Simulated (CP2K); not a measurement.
# PM3 run of C3H5I (SMILES C=CCI)

What is the energy change on altering one bond length of C3H5I at PM3? 

Program for the calculation: CP2K 2026.2.

2 further runs of the same task are left out: 1 that didn't finish, 1 set aside as unsound or not needed.

## Step 1: The structure to begin with

The species is C3H5I (9 atoms), meant as a singlet with charge 0. As SMILES, `C=CCI`. The coordinates come from a GFN2-xTB relaxation. This is a higher conformer, about 8 kJ/mol above the lowest found by a separate search.

Bond lengths: C1–C2 1.317 Å, C2–C3 1.488 Å, C3–I4 2.159 Å, C1–H5 1.076 Å, C1–H6 1.077 Å, C2–H7 1.085 Å, C3–H8 1.090 Å, C3–H9 1.090 Å. Some angles: C1–C2–C3 128.2°, C2–C3–I4 116.0°, C1–C2–H7 120.2°, C3–C2–H7 111.6°, C2–C1–H5 121.4°, C2–C1–H6 122.3°, C2–C3–H8 110.3°, C2–C3–H9 110.3°, I4–C3–H8 105.8°, I4–C3–H9 105.8°.

## Step 2: Energy and forces at PM3

gas.inp

```
&GLOBAL
 PROJECT_NAME gas
 RUN_TYPE ENERGY_FORCE
 PRINT_LEVEL MEDIUM
&END GLOBAL
&FORCE_EVAL
 METHOD QUICKSTEP
 &DFT
  &QS
   METHOD PM3
   EPS_DEFAULT 1.0E-10
   &SE
    &COULOMB
     CUTOFF [angstrom] 50
     RC_RANGE [angstrom] 0
    &END COULOMB
    &EXCHANGE
     CUTOFF [angstrom] 50
     RC_RANGE [angstrom] 0
    &END EXCHANGE
   &END SE
  &END QS
  &POISSON
   PERIODIC NONE
   POISSON_SOLVER ANALYTIC
  &END POISSON
  &SCF
   SCF_GUESS ATOMIC
   EPS_SCF 1.0E-06
   MAX_SCF 40
   &OT
    MINIMIZER DIIS
    PRECONDITIONER FULL_SINGLE_INVERSE
   &END OT
   &OUTER_SCF
    EPS_SCF 1.0E-06
    MAX_SCF 5
   &END OUTER_SCF
  &END SCF
  &PRINT
   &MOMENTS
    PERIODIC F
    REFERENCE COM
    MAX_MOMENT 1
   &END MOMENTS
   &MO_CUBES
    NLUMO 5
    NHOMO -1
    WRITE_CUBE F
   &END MO_CUBES
   &HIRSHFELD OFF
   &END HIRSHFELD
  &END PRINT
 &END DFT
 &SUBSYS
  &CELL
   ABC 19.6 19.9 18.7
   PERIODIC NONE
  &END CELL
  &COORD
   UNIT bohr
   C     -0.2695694     2.3179759    -1.2687999
   C      1.0320172     0.3525473    -0.4700505
   C      0.1225487    -1.8411980     1.0343038
   I     -3.8408306    -1.8225842     2.0060955
   H      0.6063564     3.8007306    -2.3494587
   H     -2.2558795     2.5384313    -0.8825588
   H      3.0316876     0.1985535    -0.8959003
   H      0.4371125    -3.5956386     0.0032125
   H      1.1365380    -1.9488179     2.8231752
  &END COORD
  &TOPOLOGY
   &CENTER_COORDINATES
   &END CENTER_COORDINATES
  &END TOPOLOGY
 &END SUBSYS
 &PRINT
  &FORCES ON
  &END FORCES
 &END PRINT
&END FORCE_EVAL
```

Started as:

```console
OMP_NUM_THREADS=1 cp2k.psmp gas.inp > gas.out
```

Standard output:

```text
CP2K| version string:                                       CP2K version 2026.2
[...]
 GLOBAL| Method name                                                        CP2K
[...]
 GLOBAL| Run type                                                   ENERGY_FORCE
[...]
                             - Atoms:                                          9
[...]
                             - Spherical basis functions:                     21
[...]
 Number of electrons:                                                         24
[...]
     1 OT DIIS     0.80E-01    0.0     0.30241506       -22.5152659346 -2.25E+01
[...]
    16 OT DIIS     0.80E-01    0.0     0.00000097       -26.4750042922 -7.20E-10
  *** SCF run converged in    16 steps ***
  Core-core repulsion energy [eV]:                           1353.11885250618570
  Core Hamiltonian energy [eV]:                             -1143.56437047222289
  Two-electron integral energy [eV]:                        -1859.95197286470056
  Electronic energy [eV]:                                   -2073.54035690457295
  Total energy [eV]:                                         -720.42150439838736
  Atomic reference energy [eV]:                               722.00721921958404
  Heat of formation [kcal/mol]:                                36.56745537919057
[...]
 SE_DIPOLE| Moment [Debye]         -2.00607180      -0.18636247       0.60172875
 SE_DIPOLE| Derivative [a.u.]       0.00000000       0.00000000       0.00000000
 *** WARNING in qs_scf_post_se.F:140 :: Printing of MO cube files not ***
 *** implemented for Semi-Empirical method.                           ***
 ENERGY| Total FORCE_EVAL ( QS ) energy [hartree]            -26.475004292222067
 FORCES| Atomic forces [hartree/bohr]
 FORCES|   Atom     x               y               z               |f|
 FORCES|      1 -4.60637219E-03  1.33920806E-03  5.06172909E-04   4.82372823E-03
 FORCES|      2 -1.20120301E-02 -2.11152504E-02  1.52213423E-02   2.86676111E-02
 FORCES|      3 -2.44197502E-02  1.47484840E-02 -2.51634995E-03   2.86386801E-02
 FORCES|      4  4.27862458E-02  4.00623196E-03 -1.29453382E-02   4.48808925E-02
 FORCES|      5  1.22237079E-03  5.96612743E-03 -3.79830227E-03   7.17746244E-03
 FORCES|      6 -6.99158095E-03  2.02408881E-03  5.83945001E-04   7.30206350E-03
 FORCES|      7  9.63824948E-03 -6.06085837E-04 -2.18201900E-03   9.90072725E-03
 FORCES|      8 -4.45412028E-03 -7.02207129E-03 -4.07620547E-03   9.26089217E-03
 FORCES|      9 -1.16301234E-03  6.59267229E-04  9.20675463E-03   9.30330918E-03
 FORCES| Sum     3.60822483E-16  1.31838984E-16  2.22044605E-16
 FORCES| Total atomic force                                       4.43709577E-16
[...]
```

It took 1 s on 1 thread of Arm Neoverse N1, shared host; peak memory 0.14 GiB.

## Step 3: The distorted shape

mol.inp

```
&GLOBAL
  PROJECT mol
  RUN_TYPE ENERGY_FORCE
  PRINT_LEVEL MEDIUM
&END GLOBAL
&FORCE_EVAL
  METHOD QS
  &DFT
    # Quickstep
    &QS
      METHOD PM3
      EPS_DEFAULT 1.0E-10
      &SE
        &COULOMB
          CUTOFF [angstrom] 50
          RC_RANGE [angstrom] 0
        &END COULOMB
        &EXCHANGE
          CUTOFF [angstrom] 50
          RC_RANGE [angstrom] 0
        &END EXCHANGE
      &END SE
    &END QS
    # isolated system
    &POISSON
      PERIODIC NONE
      POISSON_SOLVER ANALYTIC
    &END POISSON
    # self-consistent field
    &SCF
      SCF_GUESS ATOMIC
      EPS_SCF 1.0E-06
      MAX_SCF 40
      &OT
        MINIMIZER DIIS
        PRECONDITIONER FULL_SINGLE_INVERSE
      &END OT
      &OUTER_SCF
        EPS_SCF 1.0E-06
        MAX_SCF 5
      &END OUTER_SCF
    &END SCF
    &PRINT
      &MOMENTS
        PERIODIC F
        REFERENCE COM
        MAX_MOMENT 1
      &END MOMENTS
      &MO_CUBES
        NLUMO 5
        NHOMO -1
        WRITE_CUBE F
      &END MO_CUBES
      &HIRSHFELD OFF
      &END HIRSHFELD
    &END PRINT
  &END DFT
  &SUBSYS
    # box in angstrom
    &CELL
      ABC 19.5 19.9 18.7
      PERIODIC NONE
    &END CELL
    &COORD
      UNIT bohr
      C     -0.0696459     2.3025803    -1.3113754
      C      1.2319408     0.3371517    -0.5126260
      C      0.3224723    -1.8565936     0.9917283
      I     -3.6409070    -1.8379798     1.9635199
      H      0.8062800     3.7853350    -2.3920342
      H     -2.0559559     2.5230357    -0.9251343
      H      3.0316876     0.1985535    -0.8959003
      H      0.6370361    -3.6110342    -0.0393630
      H      1.3364616    -1.9642135     2.7805997
    &END COORD
    &TOPOLOGY
      &CENTER_COORDINATES
      &END CENTER_COORDINATES
    &END TOPOLOGY
  &END SUBSYS
  &PRINT
    &FORCES ON
    &END FORCES
  &END PRINT
&END FORCE_EVAL
```

Started as:

```console
OMP_NUM_THREADS=1 cp2k.psmp -i mol.inp > mol.out 2>&1
```

Standard output:

```text
CP2K| version string:                                       CP2K version 2026.2
[...]
 GLOBAL| Method name                                                        CP2K
[...]
 GLOBAL| Run type                                                   ENERGY_FORCE
[...]
                             - Atoms:                                          9
[...]
                             - Spherical basis functions:                     21
[...]
 Number of electrons:                                                         24
[...]
     1 OT DIIS     0.80E-01    0.0     0.30368947       -22.4661619579 -2.25E+01
[...]
    20 OT DIIS     0.80E-01    0.0     0.00000079       -26.4642400457 -9.20E-11
  *** SCF run converged in    20 steps ***
  Core-core repulsion energy [eV]:                           1358.82846800834318
  Core Hamiltonian energy [eV]:                             -1144.04637774833418
  Two-electron integral energy [eV]:                        -1869.82136923365124
  Electronic energy [eV]:                                   -2078.95706236515980
  Total energy [eV]:                                         -720.12859435681651
  Atomic reference energy [eV]:                               722.00721921958404
  Heat of formation [kcal/mol]:                                43.32212193844860
[...]
 SE_DIPOLE| Moment [Debye]         -1.93472388      -0.19496003       0.58842087
 SE_DIPOLE| Derivative [a.u.]       0.00000000       0.00000000       0.00000000
 *** WARNING in qs_scf_post_se.F:140 :: Printing of MO cube files not ***
 *** implemented for Semi-Empirical method.                           ***
 ENERGY| Total FORCE_EVAL ( QS ) energy [hartree]            -26.464240045781217
 FORCES| Atomic forces [hartree/bohr]
 FORCES|   Atom     x               y               z               |f|
 FORCES|      1 -6.91351325E-03  2.28339608E-03  5.58135979E-04   7.30219685E-03
 FORCES|      2 -9.83063827E-02 -1.41616966E-02  3.34240248E-02   1.04794389E-01
 FORCES|      3 -2.64049177E-02  1.37524741E-02 -1.42855062E-03   2.98058883E-02
 FORCES|      4  4.28481535E-02  3.94382269E-03 -1.29250342E-02   4.49285488E-02
 FORCES|      5  1.22620293E-03  6.19789954E-03 -3.93315356E-03   7.44225969E-03
 FORCES|      6 -7.01412591E-03  2.12352058E-03  5.32155624E-04   7.34782223E-03
 FORCES|      7  1.00296386E-01 -7.37631759E-03 -2.16199969E-02   1.02864957E-01
 FORCES|      8 -4.53279654E-03 -7.27448046E-03 -4.03381682E-03   9.47290814E-03
 FORCES|      9 -1.19900634E-03  5.11381649E-04  9.42623557E-03   9.51593634E-03
 FORCES| Sum    -1.66533454E-16  3.29597460E-16  8.32667268E-17
 FORCES| Total atomic force                                       3.78551483E-16
[...]
```

It took 1.1 s on 1 thread of Arm Neoverse N1, shared host; peak memory 0.14 GiB.

## Step 4: Results

Level: PM3.

```
                                                         quantity          value
                                        first shape: total energy   -26.47500 Eh
                                       first shape: dipole moment         2.10 D
           first shape: heat of formation at this unrelaxed shape  36.6 kcal/mol
                            first shape: largest force on an atom     2.308 eV/Å
                                    distorted shape: total energy   -26.46424 Eh
                                   distorted shape: dipole moment         2.03 D
       distorted shape: heat of formation at this unrelaxed shape  43.3 kcal/mol
                        distorted shape: largest force on an atom     5.389 eV/Å
energy change with the C2–H7 bond shortened from 1.085 to 0.977 Å       0.293 eV
```

What this shows: With the C2–H7 bond shortened from 1.085 to 0.977 Å the energy rises by 0.29 eV (28.3 kJ/mol). The first shape isn't relaxed at this level, so the change isn't measured from a minimum. The largest force (first shape) is 2.31 eV/Å: the shape isn't a stationary point for this species at this level.
